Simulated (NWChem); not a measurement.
Atomisation of oxalic acid (C2H2O4)

SMILES: O=C(O)C(=O)O
```xyz
8

O      1.0319    -1.4323    -0.0112
C      0.7642    -0.1140     0.0008
O      1.5931     0.7693     0.0117
C     -0.7642     0.1140     0.0008
O     -1.0319     1.4323    -0.0112
O     -1.5931    -0.7693     0.0117
H      2.0117    -1.5038    -0.0088
H     -2.0117     1.5038    -0.0088
```
Charge 0, spin multiplicity 1.

Everything below was run with NWChem. Structure: optimised with PBE/def2-SVP, a minimum by its harmonic frequencies. It is one conformer; others weren't searched.

Basis set: def2-TZVP. The atomisation energy is electronic alone: no zero-point, thermal, spin-orbit or counterpoise terms. No value is extrapolated to the basis-set limit. Free atoms are single determinants with multiplicities O 3, C 3, H 2. Correlated methods freeze the same cores in atoms and molecule, 6 orbitals in all.

The cost column gives rough processor time relative to PBE0; each entry includes its own SCF. Costs are the molecule's.

B3LYP has NWChem's definition, with VWN1-RPA local correlation. GW and range-separated runs recompute their integrals, the others keep them in memory, which bears on the times. No SCF solution was tested for a lower state. Open-shell Hartree-Fock references start from PBE0 orbitals; any time given for them includes that run.

| method | atomisation energy (kcal/mol) | relative cost |
|---|---|---|
| PBE0 | 878.1 | 1 |
| LDA (SVWN5) | 1068.4 | under 3 |
| BLYP | ___ | under 3 |
| B3LYP | ___ | under 3 |
| PBE | ___ | under 3 |
| M06-2X | 878.9 | under 3 |
| HF | 551.9 | under 3 |
| MP2 | 887.0 | 5 |
| LC-wPBE (omega 0.3 per bohr) | 901.7 | 10 |

### Question
Fill in the missing entries.

### Answer

- BLYP, atomisation energy (kcal/mol): 885.5
- B3LYP, atomisation energy (kcal/mol): 867.4
- PBE, atomisation energy (kcal/mol): 924.5
